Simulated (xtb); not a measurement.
# CH7PSSi (SMILES C[SiH2]SP), step by step

Wanted: a geometry optimisation (GFN2-xTB), then the harmonic vibrations, then the harmonic vibrations of CH7PSSi. 

The calculation is run with xtb 6.7.1.

## Step 1: The system as given

CH7PSSi has 11 atoms, charge 0, and is taken as a singlet. SMILES: `C[SiH2]SP`. Geometry: relaxed at PBE0-D4/def2-TZVP. This is one conformer, not always the lowest. The run starts from this shape.

Bond lengths: C1–Si2 1.864 Å, Si2–S3 2.141 Å, S3–P4 2.118 Å, C1–H5 1.092 Å, C1–H6 1.092 Å, C1–H7 1.093 Å, Si2–H8 1.488 Å, Si2–H9 1.488 Å, P4–H10 1.423 Å, P4–H11 1.423 Å. Some angles: C1–Si2–S3 108.9°, Si2–S3–P4 99.9°, C1–Si2–H8 111.4°, C1–Si2–H9 111.4°, S3–Si2–H8 108.6°, S3–Si2–H9 108.6°, Si2–C1–H5 110.9°, Si2–C1–H6 110.9°, Si2–C1–H7 110.0°, S3–P4–H10 99.1°.

## Step 2: A geometry optimisation at GFN2-xTB (run 1)

.CHRG reads:

```
0
```

.UHF reads:

```
0
```

start.xyz reads:

```xyz
11

C     -0.906200     1.819400     0.142500
Si     0.187100     0.310400     0.093600
S     -0.998400    -1.385500    -0.456100
P      0.485100    -2.896000    -0.417800
H     -1.706700     1.696500     0.875000
H     -1.357000     2.005700    -0.834500
H     -0.319100     2.698300     0.421500
H      1.282200     0.466200    -0.902100
H      0.805800     0.045800     1.420900
H      1.503700    -2.230600    -1.155200
H      1.089000    -2.587200     0.832700
```

On the command line:

```console
$ xtb start.xyz --gfn 2 --opt vtight | tee out.txt
```

Output:

```text
* xtb version 6.7.1
   ID    Z sym.   atoms
    1    6 C      1
    2   14 Si     2
    3   16 S      3
    4   15 P      4
    5    1 H      5-11

           -------------------------------------------------
          |                Calculation Setup                |
           -------------------------------------------------

          program call               : xtb start.xyz --gfn 2 --opt vtight
          coordinate file            : start.xyz
          omp threads                :                     1

           -------------------------------------------------
          |                 G F N 2 - x T B                 |
           -------------------------------------------------

      * Hamiltonian:
        H0-scaling (s, p, d)           1.850000    2.230000    2.230000
        zeta-weighting                 0.500000
      * Dispersion:
        s8                             2.700000
        a1                             0.520000
        a2                             5.000000
        s9                             5.000000
      * Repulsion:
        kExp                           1.500000    1.000000
        rExp                           1.000000
      * Coulomb:
        alpha                          2.000000
        third order                    shell-resolved
        anisotropic                    true
        a3                             3.000000
        a5                             4.000000
        cn-shift                       1.200000
        cn-exp                         4.000000
        max-rad                        5.000000

          ...................................................
          :                      SETUP                      :
          :.................................................:
          :  # basis functions                  41          :
          :  # atomic orbitals                  38          :
          :  # shells                           18          :
          :  # electrons                        26          :
          :  max. iterations                   250          :
          :  Hamiltonian                  GFN2-xTB          :
          :  restarted?                      false          :
          :  GBSA solvation                  false          :
          :  PC potential                    false          :
          :  electronic temp.          300.0000000     K    :
          :  accuracy                    1.0000000          :
          :  -> integral cutoff          0.2500000E+02      :
          :  -> integral neglect         0.1000000E-07      :
          :  -> SCF convergence          0.1000000E-05 Eh   :
          :  -> wf. convergence          0.1000000E-03 e    :
          :  Broyden damping             0.4000000          :
          :  net charge                          0          :
          :  unpaired electrons                  0          :
          ...................................................

 iter      E             dE          RMSdq      gap      omega  full diag
   1    -13.2249734 -0.132250E+02  0.856E+00    4.26       0.0  T
   2    -13.3271002 -0.102127E+00  0.320E+00    4.17       1.0  T
   3    -13.3303483 -0.324806E-02  0.353E+00    4.18       1.0  T
[... 10 lines of this table left out ...]
  14    -13.3429090 -0.783587E-10  0.117E-04    4.06     258.4  T

   *** convergence criteria satisfied after 14 iterations ***

         #    Occupation            Energy/Eh            Energy/eV
      -------------------------------------------------------------
         1        2.0000           -0.7615571             -20.7230
       ...           ...                  ...                  ...
         7        2.0000           -0.4804308             -13.0732
         8        2.0000           -0.4681737             -12.7397
         9        2.0000           -0.4494575             -12.2304
[... 8 lines of this table left out ...]
        18                         -0.1846181              -5.0237
       ...                                ...                  ...
        38                          0.8679448              23.6180
      -------------------------------------------------------------
                  HL-Gap            0.1490211 Eh            4.0551 eV
             Fermi-level           -0.3101050 Eh           -8.4384 eV

 SCC (total)                   0 d,  0 h,  0 min,  0.012 sec
 SCC setup                      ...        0 min,  0.000 sec (  0.733%)
 Dispersion                     ...        0 min,  0.000 sec (  0.362%)
 classical contributions        ...        0 min,  0.000 sec (  0.162%)
 integral evaluation            ...        0 min,  0.002 sec ( 13.328%)
 iterations                     ...        0 min,  0.007 sec ( 57.394%)
 molecular gradient             ...        0 min,  0.003 sec ( 27.013%)
 printout                       ...        0 min,  0.000 sec (  0.914%)

[... 3 lines left out ...]
         :: total energy             -13.233658260100 Eh    ::
[... 39 lines left out ...]
          :   energy convergence         0.1000000E-06 Eh   :
          :   grad. convergence          0.2000000E-03 Eh/α :
[... 26 lines left out ...]
 * total energy  :   -13.2336583 Eh     change       -0.5156764E-11 Eh
[... 16 lines left out ...]
 * total energy  :   -13.2339908 Eh     change       -0.3325295E-03 Eh
[... 16 lines left out ...]
 * total energy  :   -13.2355534 Eh     change       -0.1562638E-02 Eh
[... 16 lines left out ...]
 * total energy  :   -13.2358364 Eh     change       -0.2829901E-03 Eh
[... 16 lines left out ...]
 * total energy  :   -13.2358847 Eh     change       -0.4827497E-04 Eh
[... 16 lines left out ...]
 * total energy  :   -13.2359163 Eh     change       -0.3163964E-04 Eh
[... 16 lines left out ...]
 * total energy  :   -13.2359333 Eh     change       -0.1700523E-04 Eh
[... 18 lines left out ...]
 * total energy  :   -13.2359361 Eh     change       -0.2748140E-05 Eh
[... 17 lines left out ...]
 * total energy  :   -13.2359372 Eh     change       -0.1071463E-05 Eh
[... 16 lines left out ...]
 * total energy  :   -13.2359376 Eh     change       -0.4353588E-06 Eh
[... 16 lines left out ...]
 * total energy  :   -13.2359377 Eh     change       -0.9406812E-07 Eh
[... 4 lines left out ...]
   *** GEOMETRY OPTIMIZATION CONVERGED AFTER 11 ITERATIONS ***
[... 2 lines left out ...]
 total energy gain   :        -0.0022794 Eh       -1.4304 kcal/mol
[... 15 lines left out ...]
 final structure:
[... 36 lines left out ...]
          |                Final Singlepoint                |
[... 18 lines left out ...]
          :  -> SCF convergence          0.1000000E-05 Eh   :
          :  -> wf. convergence          0.1000000E-03 e    :
[... 10 lines left out ...]
   *** convergence criteria satisfied after 3 iterations ***
[... 16 lines left out ...]
 SCC (total)                   0 d,  0 h,  0 min,  0.007 sec
 SCC setup                      ...        0 min,  0.000 sec (  1.008%)
 Dispersion                     ...        0 min,  0.000 sec (  0.471%)
 classical contributions        ...        0 min,  0.000 sec (  0.191%)
 integral evaluation            ...        0 min,  0.002 sec ( 22.232%)
 iterations                     ...        0 min,  0.002 sec ( 27.106%)
 molecular gradient             ...        0 min,  0.003 sec ( 47.085%)
 printout                       ...        0 min,  0.000 sec (  1.737%)

         :::::::::::::::::::::::::::::::::::::::::::::::::::::
         ::                     SUMMARY                     ::
         :::::::::::::::::::::::::::::::::::::::::::::::::::::
         :: total energy             -13.235937686630 Eh    ::
         :: gradient norm              0.000085215506 Eh/a0 ::
         :: HOMO-LUMO gap              4.113196611389 eV    ::
         ::.................................................::
         :: SCC energy               -13.351467990933 Eh    ::
         :: -> isotropic ES            0.024349713745 Eh    ::
         :: -> anisotropic ES         -0.000878109170 Eh    ::
         :: -> anisotropic XC          0.003036564158 Eh    ::
         :: -> dispersion             -0.007824387004 Eh    ::
         :: repulsion energy           0.115530304303 Eh    ::
         :: add. restraining           0.000000000000 Eh    ::
         :: total charge              -0.000000000000 e     ::
         :::::::::::::::::::::::::::::::::::::::::::::::::::::

           -------------------------------------------------
          |                Property Printout                |
           -------------------------------------------------

    * Orbital Energies and Occupations

         #    Occupation            Energy/Eh            Energy/eV
      -------------------------------------------------------------
         1        2.0000           -0.7596707             -20.6717
         2        2.0000           -0.6875365             -18.7088
         3        2.0000           -0.6568540             -17.8739
[... 20 lines of this table left out ...]
        24                         -0.0147637              -0.4017
       ...                                ...                  ...
        38                          0.9128164              24.8390
      -------------------------------------------------------------
                  HL-Gap            0.1511572 Eh            4.1132 eV
             Fermi-level           -0.3041469 Eh           -8.2763 eV

     #   Z          covCN         q      C6AA      α(0)
     1   6 C        3.652    -0.201    24.824     7.155
     2  14 Si       3.617     0.509    97.644    18.965
     3  16 S        1.794    -0.327   155.296    20.975
[... 7 lines of this table left out ...]
    11   1 H        0.977     0.043     2.404     2.423

 Mol. C6AA /au·bohr⁶  :       2685.432927
 Mol. C8AA /au·bohr⁸  :     110907.894734
 Mol. α(0) /au        :         88.710280

Wiberg/Mayer (AO) data.
largest (>0.10) Wiberg bond orders for each atom

 ---------------------------------------------------------------------------
     #   Z sym  total        # sym  WBO       # sym  WBO       # sym  WBO
 ---------------------------------------------------------------------------
     1   6 C    3.987 --     7 H    0.994     6 H    0.977     5 H    0.977
                             2 Si   0.936
     2  14 Si   3.616 --     1 C    0.936     8 H    0.882     9 H    0.882
                             3 S    0.833
     3  16 S    2.240 --     4 P    1.254     2 Si   0.833
     4  15 P    3.252 --     3 S    1.254    10 H    0.970    11 H    0.970
     5   1 H    0.997 --     1 C    0.977
[... 5 lines of this table left out ...]
    11   1 H    0.998 --     4 P    0.970
 ---------------------------------------------------------------------------

Topologies differ in total number of bonds
Writing topology from bond orders to xtbtopo.mol

molecular dipole:
                 x           y           z       tot (Debye)
 q only:        0.731       1.057       0.343
   full:        0.971       1.064       0.394       3.795
molecular quadrupole (traceless):
                xx          xy          yy          xz          yz          zz
 q only:        0.923      -3.124      -2.428      -0.770      -1.432       1.505
  q+dip:        0.537      -5.422      -4.055      -1.768      -2.643       3.518
   full:        0.222      -5.485      -2.421      -1.543      -2.097       2.199

           -------------------------------------------------
          |                Geometry Summary                 |
           -------------------------------------------------

      molecular mass/u    :      110.1903693
   center of mass at/Å    :       -0.1848063      -0.9014894      -0.2002599
  moments of inertia/u·Å² :        0.5469298E+02   0.3247054E+03   0.3664787E+03
rotational constants/cm⁻¹ :        0.3082230E+00   0.5191671E-01   0.4599894E-01

 * 10 selected distances

     #   Z          #   Z                                           value/Å
     1   6 C        2  14 Si                                      1.8854322
     2  14 Si       3  16 S                                       2.1789132 (max)
     3  16 S        4  15 P                                       2.0852760
     1   6 C        5   1 H                                       1.0863749
     1   6 C        6   1 H                                       1.0863734
     1   6 C        7   1 H                                       1.0850636 (min)
     2  14 Si       8   1 H                                       1.4644715
     2  14 Si       9   1 H                                       1.4644747
     4  15 P       10   1 H                                       1.3987215
     4  15 P       11   1 H                                       1.3987246

 * 6 distinct bonds (by element types)

   Z      Z             #   av. dist./Å        max./Å        min./Å
   1 H    6 C           3     1.0859373     1.0863749     1.0850636
   1 H   14 Si          2     1.4644731     1.4644747     1.4644715
   6 C   14 Si          1     1.8854322     1.8854322     1.8854322
   1 H   15 P           2     1.3987230     1.3987246     1.3987215
  14 Si  16 S           1     2.1789132     2.1789132     2.1789132
  15 P   16 S           1     2.0852760     2.0852760     2.0852760

optimized geometry written to: xtbopt.xyz

           -------------------------------------------------
          | TOTAL ENERGY              -13.235937686630 Eh   |
          | GRADIENT NORM               0.000085215506 Eh/α |
          | HOMO-LUMO GAP               4.113196611389 eV   |
           -------------------------------------------------

------------------------------------------------------------------------
------------------------------------------------------------------------
 total:
 * wall-time:     0 d,  0 h,  0 min,  0.133 sec
 *  cpu-time:     0 d,  0 h,  0 min,  0.133 sec
 * ratio c/w:     1.000 speedup
 SCF:
 * wall-time:     0 d,  0 h,  0 min,  0.012 sec
 *  cpu-time:     0 d,  0 h,  0 min,  0.012 sec
 * ratio c/w:     1.000 speedup
 ANC optimizer:
 * wall-time:     0 d,  0 h,  0 min,  0.110 sec
 *  cpu-time:     0 d,  0 h,  0 min,  0.110 sec
 * ratio c/w:     1.000 speedup
```

Standard error:

```text
normal termination of xtb
```

It also wrote xtbopt.xyz:

```text
11
 energy: -13.235937686630 gnorm: 0.000085215506 xtb: 6.7.1
C           -0.88861146890505        1.84233350310101        0.15227725173758
Si           0.27804851579131        0.36147788363451        0.12355641305184
S           -0.96145453405043       -1.33954381093018       -0.44019805490191
P            0.38971677045106       -2.92782701889991       -0.44842043376905
H           -1.69131046189271        1.69661278036576        0.86966828468277
H           -1.34447915622208        2.00263058280102       -0.82070602607038
H           -0.35160677029526        2.74464298430392        0.42582150565501
H            1.33590289518466        0.46606633869648       -0.88375777230761
H            0.85984376234416        0.04625616681543        1.43001544684305
H            1.41957021062921       -2.29998977446828       -1.15668862293670
H            1.01988023696488       -2.64965963541978        0.76893200801529
```

It took 0.16 s on 1 thread of Intel Xeon Platinum 8259CL at 2.50GHz (Skylake/Cascade Lake), shared host.

Steps, from the record of the run:

```
step  energy from the first frame kept (eV)
   0                                 0.0000
   1                                -0.0090
   2                                -0.0516
   3                                -0.0593
   4                                -0.0606
   5                                -0.0614
   6                                -0.0619
   7                                -0.0620
   8                                -0.0620
   9                                -0.0620
  10                                -0.0620
```

After the run. Bond lengths: C1–Si2 1.885 Å, Si2–S3 2.179 Å, S3–P4 2.085 Å, C1–H5 1.086 Å, C1–H6 1.086 Å, C1–H7 1.085 Å, Si2–H8 1.464 Å, Si2–H9 1.464 Å, P4–H10 1.399 Å, P4–H11 1.399 Å. Some angles: C1–Si2–S3 105.4°, Si2–S3–P4 103.1°, C1–Si2–H8 113.7°, C1–Si2–H9 113.7°, S3–Si2–H8 106.8°, S3–Si2–H9 106.8°, Si2–C1–H5 111.2°, Si2–C1–H6 111.2°, Si2–C1–H7 110.5°, S3–P4–H10 97.9°.

(Continued in part 2 of 2.)
